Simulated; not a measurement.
# Yttrium, beta-Sn type under PBEsol: from relaxation to bulk modulus

What does PBEsol give for yttrium in the beta-Sn type structure? We relax it, solve it on a dense k-mesh, then scale the cell to 7 volumes from 88 to 112 % of the relaxed one and try a fit of the equation of state. Spin polarisation is left out. The k-meshes are 10×10×7 for the relaxation; 17×17×9 for the dense run; 11×11×7 for the volumes.

Program: an electronic-structure code. Level of theory: DFT PBEsol, plane waves (420 eV) with PAW, scalar-relativistic; the PAW data stem from PBE, with regenerated cores. These are calculated values, not measurements.

### 1 The structure to begin with

It takes space group I4_1/amd (No. 141, tetragonal). The conventional cell has a = 6.332 Å, b = 6.332 Å, c = 3.458 Å, α = 90.00°, β = 90.00°, γ = 90.00°. Y (site symmetry -4m2) is surrounded by 6 Y at 3.28 to 3.46 Å.

Coordinates:

```cif
data_structure
_symmetry_space_group_name_H-M 'I4_1/amd:1'
_symmetry_Int_Tables_number 141
_cell_length_a 6.3325
_cell_length_b 6.3325
_cell_length_c 3.4575
_cell_angle_alpha 90.000
_cell_angle_beta 90.000
_cell_angle_gamma 90.000
_cell_volume 138.65
loop_
_atom_site_label
_atom_site_type_symbol
_atom_site_symmetry_multiplicity
_atom_site_Wyckoff_symbol
_atom_site_fract_x
_atom_site_fract_y
_atom_site_fract_z
_atom_site_occupancy
Y1 Y 4 a 0.00000 0.00000 0.00000 1
```

### 2 Relaxation of the cell

Contents of input.yaml:

```yaml
crystal:
  lattice:
    - [-3.166246263, 3.166246263, 1.7287704596]
    - [3.166246263, -3.166246263, 1.7287704596]
    - [3.166246263, 3.166246263, -1.7287704596]
  atoms:
    - { symbol: "Y", position: [0.0, 0.0, 0.0] }
    - { symbol: "Y", position: [0.75, 0.25, 0.5] }
hamiltonian:
  xc: pbesol
  pseudopotentials:
    kind: paw
    paw:
      "Y": "pseudopotentials/Y.paw"
basis:
  ecutwfc: 420
  fft_grid_basis: typed
kpoints:
  mp_grid: { grid: [10, 10, 7], shift: [0, 0, 0] }
magnetization:
  spin_polarized: false
scf:
  occupations: { method: fermi_dirac, width: 0.1 }
relax:
  max_steps: 60
  f_tol: 0.01
  cell: {}
```

Output, shortened:

```text
Warning: <dir> the record states the generating functional pbe (its physics header spells it `PBE`), which answers neither for hamiltonian.xc's functional nor for the pbesol family's — results may be inconsistent (PPs are generated against a specific XC)
Warning: crystal.symmetry: narrowed to the stabiliser of the k-point mesh — unitary ops 16 → 4; excluded 12 operations that carry a point of the 10×10×7 mesh (shift [0, 0, 0]) off the mesh (the run samples exactly the mesh kpoints.mp_grid names, as under crystal.symmetry.detect: false, [...]
Warning: RAYON_NUM_THREADS=2 ignored (pool sized by the plan → 2); use --threads N
[...]
Pseudopotentials: kind: paw
Pseudopotential: Y, paw, valence charge 11, recommended cutoff 420 eV (normal), <dir>
Functional definition: PBEsol
[...]
Crystal: 2 atoms, lattice volume = 69.324 Å³
Basis set: ecut = 420 eV, 1333 PW (Γ), exchange–correlation on 72×72×72 points (8 copies of the dense FFT grid, shifted against one another)
Bands: 15, of which v1, the nominal top of the filled ones, is band 11 counted from 1 (10 counted from 0)
Symmetry: 4 space group operations
k-points: 196 of 700
[...]
SCF iter   1: F=—  HF=-7589.239023 eV  |F-HF|=—  |Δ(HF+E_count)|=         —  Δρ=2.46e-3  dr2=3.07e-3  ethr=1.77e-3  ⟨swp⟩=4.6  Hψ=12728  notcnv=0
[...]
relax step   1: F+E_penalty+E_count = -7589.23870511 eV  Δ(F+E_penalty+E_count) = +0.000e0 eV  max|allowed force component| = 7.575e-4 eV/Å  Δτ_max = 0.0000 Å  P = -3.073 GPa  Ω = 69.324 Å³  (6 SCF iters, dr2 threshold 1.00e-7 eV, accepted)
[...]
relax step  20: F+E_penalty+E_count = -7590.20473395 eV  Δ(F+E_penalty+E_count) = -1.509e-5 eV  max|allowed force component| = 4.305e-5 eV/Å  Δτ_max = 0.0002 Å  P = +0.000 GPa  Ω = 62.771 Å³  energy of the carried Pulay correction = -1.486e-5 eV  (3 SCF iters, dr2 threshold 8.14e-9 eV, accepted)
[...]
relax step  21: F+E_penalty+E_count = -7590.20474644 eV  Δ(F+E_penalty+E_count) = -1.248e-5 eV  max|allowed force component| = 4.013e-5 eV/Å  Δτ_max = 0.0000 Å  P = +0.000 GPa  Ω = 62.771 Å³  stress off target by 3.84e-3 GPa  SCF on the basis re-selected at this cell (its energy is not [...]
SCF converged after 4 iterations
Free energy (F): -7590.204746 eV
[...]
E sigma→0 (E₀):  -7590.145492 eV
Entropy (-TS):   -0.118509 eV (-59.254 meV/atom)
Fermi energy:    9.734211 eV
[...]
--- Forces (eV/Å), atoms counted from 1 ---
  atom   1  Y     -0.00004013     0.00004013     0.00000000
  atom   2  Y      0.00004013    -0.00004013    -0.00000000
[...]
--- Stress (GPa, compression-positive) ---
        0.000461       0.002580       0.001338
        0.002580       0.000461       0.001338
        0.001338       0.001338      -0.000638
  P = ⅓ Tr σ = 0.0001 GPa (0.001 kbar)
--- Relaxed structure (19 steps of the walk, 19 accepted, 2 SCFs on fresh bases) ---
  F+E_penalty+E_count = -7590.20474644 eV   max|allowed force component| = 4.013e-5 eV/Å   (the final SCF, on the basis selected at the relaxed cell)
  cell:  # Å, volume = 62.7708 Å³
    - [-1.9819992405473026, 2.4201169783926297, 1.770162085077927]
    - [2.4201169783926297, -1.9819992405473026, 1.770162085077927]
    - [3.9079040399906746, 3.9079040399906746, -0.9677486458016993]
  atoms:
    - { symbol: Y, position: [0.041657880496238114, -0.041657880496238114, 0.0] }
    - { symbol: Y, position: [0.708342119503762, 0.2916578804962381, 0.5] }
```

Wall time 95 s (2 threads of Intel Xeon Platinum 8259CL at 2.50GHz (Skylake/Cascade Lake), shared host); peak memory 0.64 GiB.

Relaxation path:

```tsv
step	energy change (meV/atom)	largest force (eV/Å)	pressure (GPa)	volume (Å³/atom)
1	0.00	0.0008	-3.07	34.662
2	-34.60	0.0003	-0.55	31.732
3	-35.85	0.0004	0.07	31.119
4	-35.89	0.0001	0.01	31.169
5	-35.97	0.0003	-0.04	31.208
6	-56.52	0.0030	-0.37	31.438
7	-117.50	0.0021	-0.59	31.560
8	-204.63	0.0017	-0.21	31.116
9	-295.13	0.0033	0.84	30.259
10	-345.92	0.0129	0.95	30.163
11	-375.43	0.0391	0.64	30.407
12	-405.09	0.0417	0.48	30.593
13	-435.83	0.0659	0.24	30.818
14	-460.96	0.0014	0.41	30.733
15	-463.51	0.0058	-0.15	31.041
16	-464.00	0.0009	0.01	30.963
17	-479.09	0.0022	0.60	30.963
18	-482.51	0.0004	0.25	31.204
19	-483.01	0.0001	0.01	31.382
20	-483.01	0.0000	0.00	31.385
21	-483.02	0.0000	0.00	31.385
```

Steps that repeat a cell are solved on a basis chosen anew, so their changes of energy are no gain of the relaxation.

Changes in the cell that was computed:

|  | before | after | change |
| --- | --- | --- | --- |
| a (Å) | 4.800 | 3.594 | -25.1 % |
| b (Å) | 4.800 | 3.594 | -25.1 % |
| c (Å) | 4.800 | 5.611 | +16.9 % |
| α (°) | 97.45 | 90.00 | -7.6 % |
| β (°) | 97.45 | 90.00 | -7.6 % |
| γ (°) | 137.78 | 120.00 | -12.9 % |
| volume (Å³/atom) | 34.662 | 31.385 | -9.5 % |
| shortest distance (Å) | 3.282 | 3.489 | +6.3 % |
| space group (spins left aside) | I4_1/amd | P6_3/mmc | changed |

### 3 Single point on a dense mesh

Contents of input.yaml:

```yaml
crystal:
  lattice:
    - [-1.9819992405, 2.4201169784, 1.7701620851]
    - [2.4201169784, -1.9819992405, 1.7701620851]
    - [3.90790404, 3.90790404, -0.9677486458]
  atoms:
    - { symbol: "Y", position: [0.0416578805, 0.9583421195, 1.0] }
    - { symbol: "Y", position: [0.7083421195, 0.2916578805, 0.5] }
hamiltonian:
  xc: pbesol
  pseudopotentials:
    kind: paw
    paw:
      "Y": "pseudopotentials/Y.paw"
basis:
  ecutwfc: 420
  fft_grid_basis: typed
kpoints:
  mp_grid: { grid: [17, 17, 9], shift: [0, 0, 0] }
magnetization:
  spin_polarized: false
scf:
  occupations: { method: fermi_dirac, width: 0.1 }
```

Output, shortened:

```text
Warning: <dir> the record states the generating functional pbe (its physics header spells it `PBE`), which answers neither for hamiltonian.xc's functional nor for the pbesol family's — results may be inconsistent (PPs are generated against a specific XC)
Warning: RAYON_NUM_THREADS=2 ignored (pool sized by the plan → 2); use --threads N
[...]
Pseudopotentials: kind: paw
Pseudopotential: Y, paw, valence charge 11, recommended cutoff 420 eV (normal), <dir>
Functional definition: PBEsol
[...]
Crystal: 2 atoms, lattice volume = 62.771 Å³
Basis set: ecut = 420 eV, 1207 PW (Γ)
Bands: 15, of which v1, the nominal top of the filled ones, is band 11 counted from 1 (10 counted from 0)
Symmetry: 4 space group operations
Space group: C2/c (ITA 15), of the structure as read, at distance tolerance 4.0e-5 Å
k-points: 693 of 2601
[...]
SCF iter   1: F=—  HF=-7590.205405 eV  |F-HF|=—  |Δ(HF+E_count)|=         —  Δρ=2.30e-3  dr2=2.30e-3  ethr=1.77e-3  ⟨swp⟩=4.3  Hψ=45441  notcnv=0
[...]
SCF iter   6: F=-7590.204961 eV  HF=-7590.204961 eV  |F-HF|=1.34e-9  |Δ(HF+E_count)|=   1.14e-8  Δρ=2.72e-6  dr2=3.32e-9  ethr=3.75e-10  ⟨swp⟩=1.0  Hψ=31430  notcnv=0
[...]
SCF converged after 6 iterations
Free energy (F): -7590.204961 eV
[...]
E sigma→0 (E₀):  -7590.145889 eV
Entropy (-TS):   -0.118143 eV (-59.072 meV/atom)
Fermi energy:    9.735079 eV
[...]
```

Wall time 12 s (2 threads of Intel Xeon Platinum 8259CL at 2.50GHz (Skylake/Cascade Lake), shared host); peak memory 0.85 GiB.

### 4 Volume × 0.88

Contents of input.yaml:

```yaml
crystal:
  lattice:
    - [-1.8993181036, 2.3191593093, 1.6963179529]
    - [2.3191593093, -1.8993181036, 1.6963179529]
    - [3.7448818033, 3.7448818033, -0.9273780156]
  atoms:
    - { symbol: "Y", position: [0.0416578805, 0.9583421195, 1.0] }
    - { symbol: "Y", position: [0.7083421195, 0.2916578805, 0.5] }
hamiltonian:
  xc: pbesol
  pseudopotentials:
    kind: paw
    paw:
      "Y": "pseudopotentials/Y.paw"
basis:
  ecutwfc: 420
  fft_grid_basis: typed
kpoints:
  mp_grid: { grid: [11, 11, 7], shift: [0, 0, 0] }
magnetization:
  spin_polarized: false
scf:
  occupations: { method: fermi_dirac, width: 0.1 }
  lower_state_search: "off"
output:
  stress: true
  write_density: true
  write_potential: true
  elf: true
  volumetric_format: npy
```

Output, shortened:

```text
Warning: <dir> the record states the generating functional pbe (its physics header spells it `PBE`), which answers neither for hamiltonian.xc's functional nor for the pbesol family's — results may be inconsistent (PPs are generated against a specific XC)
Warning: RAYON_NUM_THREADS=2 ignored (pool sized by the plan → 2); use --threads N
[...]
Pseudopotentials: kind: paw
Pseudopotential: Y, paw, valence charge 11, recommended cutoff 420 eV (normal), <dir>
Functional definition: PBEsol
[...]
Crystal: 2 atoms, lattice volume = 55.238 Å³
Basis set: ecut = 420 eV, 1085 PW (Γ)
Bands: 15, of which v1, the nominal top of the filled ones, is band 11 counted from 1 (10 counted from 0)
Symmetry: 4 space group operations
Space group: C2/c (ITA 15), of the structure as read, at distance tolerance 3.8e-5 Å
k-points: 234 of 847
[...]
SCF iter   1: F=—  HF=-7590.065447 eV  |F-HF|=—  |Δ(HF+E_count)|=         —  Δρ=2.87e-3  dr2=3.77e-3  ethr=1.77e-3  ⟨swp⟩=4.5  Hψ=15470  notcnv=0
[...]
SCF iter   6: F=-7590.064721 eV  HF=-7590.064721 eV  |F-HF|=1.38e-9  |Δ(HF+E_count)|=   7.30e-9  Δρ=3.44e-6  dr2=4.40e-9  ethr=4.44e-10  ⟨swp⟩=5.1  Hψ=20659  notcnv=0
[...]
SCF converged after 6 iterations
Free energy (F): -7590.064721 eV
[...]
E sigma→0 (E₀):  -7590.010238 eV
Entropy (-TS):   -0.108966 eV (-54.483 meV/atom)
Fermi energy:    11.317987 eV
[...]
--- Stress (GPa, compression-positive) ---
        6.533455       0.253960      -0.060744
        0.253960       6.533455      -0.060744
       -0.060744      -0.060744       6.296656
  P = ⅓ Tr σ = 6.4545 GPa (64.545 kbar)
--- Band table (eV; the first three rows and the last of 234) ---
  k-point 0: bands = ["-30.8494", "-30.6910", "-11.4355", "-10.5855", "-10.5854", "-10.4296", "-10.4296", "-10.3744", "6.4444", "9.1850", "12.8891", "13.1819", "13.1829", "13.6069", "13.9506"]
[...]
```

It took 5.9 s on 2 threads of Intel Xeon Platinum 8259CL at 2.50GHz (Skylake/Cascade Lake), shared host; peak memory 0.57 GiB.

Density in a lattice plane of the grid's cell (edges 3.44 and 5.38 Å, at 0.292 of the third edge), which holds Y.

Ten even steps from '0' (0.12 e/Å³) to '9' (3.67 e/Å³):
```
0001000000000000
0000000000000000
0000000000000000
0000000000000000
0000000000000000
0000000000000000
0000000001233210
0000000024677631
0000000137999962
1000000148999973
0000000137999962
0000000024677631
0000000001233210
0000000000000000
0000000000000000
0000000000000000
0000000000000000
0000000000000000
0001000000000000
0011100000000000
```
Columns run along the first of these edges and rows up along the second, over one cell in 16 and 20 even steps from the bottom left corner. Atoms in the plane (fractional): Y at (0.71, 0.50).

ELF in the same plane.

Ten even steps from ' ' (0.13) to '@' (0.84):
```
  ..------::      ::++##**==::  
    ......      ..--**##**++::  
                ::==++****++--..
....        ....::::--------::::
..::::::::::....                
  ..--====::..      ::::::..    
    ::----..    ::++##%%%%##==..
..    ::..    ::##@@@@@@@@@@%%++
--    ..    ..++@@@@@@####@@@@%%
==          ..**@@@@##==++%%@@@@
--    ..    ..++@@@@@@####@@@@%%
..    ::..    ::##@@@@@@@@@@%%++
    ::----..    ::++##%%%%##==..
  ..--====::..      ::::::..    
..::::::::::....                
....        ....::::--------::::
                ::==++****++--..
    ......      ..--**##**++::  
  ..------::      ::++##**==::  
  ::======--..    ::++##**==..  
```
Columns run along the first of these edges and rows up along the second, over one cell in 16 and 20 even steps from the bottom left corner. Atoms in the plane (fractional): Y at (0.71, 0.50).

Both are smooth fields of the valence electrons: close to the nuclei they are not physical.

Maxima of ELF outside the ion cores: 0.79 between the atoms, 2.3 Å from Y.

### 5 Volume × 0.92

input.yaml: that of step 4 with these lines changed.

```diff
@@ -2,5 +2,5 @@
   lattice:
-    - [-1.8993181036, 2.3191593093, 1.6963179529]
-    - [2.3191593093, -1.8993181036, 1.6963179529]
-    - [3.7448818033, 3.7448818033, -0.9273780156]
+    - [-1.9276703149, 2.3537787313, 1.7216398645]
+    - [2.3537787313, -1.9276703149, 1.7216398645]
+    - [3.8007838032, 3.8007838032, -0.9412215195]
   atoms:
```

Output, shortened:

```text
Warning: <dir> the record states the generating functional pbe (its physics header spells it `PBE`), which answers neither for hamiltonian.xc's functional nor for the pbesol family's — results may be inconsistent (PPs are generated against a specific XC)
Warning: RAYON_NUM_THREADS=2 ignored (pool sized by the plan → 2); use --threads N
[...]
Pseudopotentials: kind: paw
Pseudopotential: Y, paw, valence charge 11, recommended cutoff 420 eV (normal), <dir>
Functional definition: PBEsol
[...]
Crystal: 2 atoms, lattice volume = 57.749 Å³
Basis set: ecut = 420 eV, 1105 PW (Γ)
Bands: 15, of which v1, the nominal top of the filled ones, is band 11 counted from 1 (10 counted from 0)
Symmetry: 4 space group operations
Space group: C2/c (ITA 15), of the structure as read, at distance tolerance 3.9e-5 Å
k-points: 234 of 847
[...]
SCF iter   1: F=—  HF=-7590.146260 eV  |F-HF|=—  |Δ(HF+E_count)|=         —  Δρ=2.62e-3  dr2=3.07e-3  ethr=1.77e-3  ⟨swp⟩=4.4  Hψ=15430  notcnv=0
[...]
SCF iter   6: F=-7590.145775 eV  HF=-7590.145775 eV  |F-HF|=1.47e-9  |Δ(HF+E_count)|=   7.68e-9  Δρ=3.26e-6  dr2=4.28e-9  ethr=4.31e-10  ⟨swp⟩=5.0  Hψ=20412  notcnv=0
[...]
SCF converged after 6 iterations
Free energy (F): -7590.145775 eV
[...]
E sigma→0 (E₀):  -7590.089183 eV
Entropy (-TS):   -0.113184 eV (-56.592 meV/atom)
Fermi energy:    10.745975 eV
[...]
--- Stress (GPa, compression-positive) ---
        4.000933       0.142477      -0.033180
        0.142477       4.000933      -0.033180
       -0.033180      -0.033180       3.868692
  P = ⅓ Tr σ = 3.9569 GPa (39.569 kbar)
--- Band table (eV; the first three rows and the last of 234) ---
  k-point 0: bands = ["-31.5093", "-31.3775", "-12.0185", "-11.2789", "-11.2789", "-11.1419", "-11.1419", "-11.0934", "5.9177", "8.6924", "12.1284", "12.5834", "12.5843", "12.9857", "13.3100"]
[...]
```

Run time: 6.1 s. Hardware: 2 threads of Intel Xeon Platinum 8259CL at 2.50GHz (Skylake/Cascade Lake), shared host; peak memory 0.58 GiB.

(Part 1 of 2 ends here.)
